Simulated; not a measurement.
**NbB3N4: one candidate of a structure search**

Where does this trial cell of NbB3N4 go when cell and atoms are let free?

Program: an electronic-structure code. Level of theory: DFT PBE, scalar-relativistic, plane waves, PAW. These are calculated values, not measurements.

1 further run of the same task is left out (set aside as unsound or not needed).

## (1) The starting structure

The structure is tetragonal, space group P4/mmm (No. 123). Conventional cell: a = 2.545 Å, b = 2.545 Å, c = 10.179 Å, α = 90.00°, β = 90.00°, γ = 90.00°. Around Nb (site symmetry 4/mmm) lie 8 N at 2.20 Å. B (site symmetry 4mm) is surrounded by 8 N at 2.20 Å. B (site symmetry 4/mmm) has 8 N at 2.20 Å as nearest neighbours. N (site symmetry 4mm) has 4 Nb at 2.20 Å and 4 B at 2.20 Å as nearest neighbours. N (site symmetry 4mm) has 8 B at 2.20 Å as nearest neighbours.

Coordinates:

```cif
data_structure
_symmetry_space_group_name_H-M 'P 1'
_symmetry_Int_Tables_number 1
_cell_length_a 2.5447
_cell_length_b 2.5447
_cell_length_c 10.1787
_cell_angle_alpha 90.000
_cell_angle_beta 90.000
_cell_angle_gamma 90.000
_cell_volume 65.91
loop_
_atom_site_label
_atom_site_type_symbol
_atom_site_fract_x
_atom_site_fract_y
_atom_site_fract_z
_atom_site_occupancy
Nb1 Nb 0.00000 0.00000 0.00000 1
B1 B 0.00000 0.00000 0.25000 1
B2 B 0.00000 0.00000 0.50000 1
B3 B 0.00000 0.00000 0.75000 1
N1 N 0.50000 0.50000 0.12500 1
N2 N 0.50000 0.50000 0.37500 1
N3 N 0.50000 0.50000 0.62500 1
N4 N 0.50000 0.50000 0.87500 1
```

The cell is invented: ordered mixture on the cation sites of caesium chloride (P4/mmm, No. 123). The dimensions are guesses.

## (2) Probe: one point on a coarse mesh

File input.yaml:

```yaml
crystal:
  lattice:
    - [2.54467942, 0.0, 0.0]
    - [0.0, 2.54467942, 0.0]
    - [0.0, 0.0, 10.17871769]
  atoms:
    - { symbol: Nb, position: [0.0, 0.0, 0.0] }
    - { symbol: B, position: [0.0, 0.0, 0.25] }
    - { symbol: B, position: [0.0, 0.0, 0.5] }
    - { symbol: B, position: [0.0, 0.0, 0.75] }
    - { symbol: "N", position: [0.5, 0.5, 0.125] }
    - { symbol: "N", position: [0.5, 0.5, 0.375] }
    - { symbol: "N", position: [0.5, 0.5, 0.625] }
    - { symbol: "N", position: [0.5, 0.5, 0.875] }
basis:
  ecutwfc: 420
kpoints:
  mp_grid: { grid: [6, 6, 2] }
hamiltonian:
  xc: pbe
scf:
  occupations: { method: gaussian, width: 0.1 }
  lower_state_search: "off"
output:
  forces: true
  stress: true
  eigenvalues: true
```

Launch:

```bash
$ dft run input.yaml --threads 1 --pin off --max-ram 2048MiB --backend cpu --events-out ev --progress --plain --runs-dir out
```

What it wrote, cut to the lines that bear on the results:

```text
[...]
SCF converged after 9 iterations
Free energy (F): -6540.073628 eV
[...]
E sigma→0 (E₀):  -6540.061916 eV
Entropy (-TS):   -0.023424 eV (-2.928 meV/atom)
Fermi energy:    12.461802 eV
[...]
--- Forces (eV/Å), atoms counted from 1 ---
  atom   1  Nb    -0.00000000     0.00000000     0.00000000
  atom   2  B      0.00000000     0.00000000     0.46449595
  atom   3  B     -0.00000000     0.00000000     0.00000000
  atom   4  B      0.00000000     0.00000000    -0.46449595
  atom   5  N      0.00000000     0.00000000     0.00978874
  atom   6  N      0.00000000     0.00000000    -0.41929797
  atom   7  N      0.00000000     0.00000000     0.41929797
  atom   8  N      0.00000000     0.00000000    -0.00978874
[...]
--- Stress (GPa, compression-positive) ---
        8.933670       0.000000       0.000000
        0.000000       8.933670       0.000000
        0.000000       0.000000     -24.135557
  P = ⅓ Tr σ = -2.0894 GPa (-20.894 kbar)
--- Band table (eV; the first three rows and the last of 20) ---
[...]
```

Wall time 2.4 s (1 thread of Arm Neoverse V2, shared host); peak memory 0.33 GiB.

Read-out: pressure -2.1 GPa, largest force 0.46 eV/Å, gap on this mesh none (metal). A cheap, loose relaxation comes first.

[end of part 1 of 4]
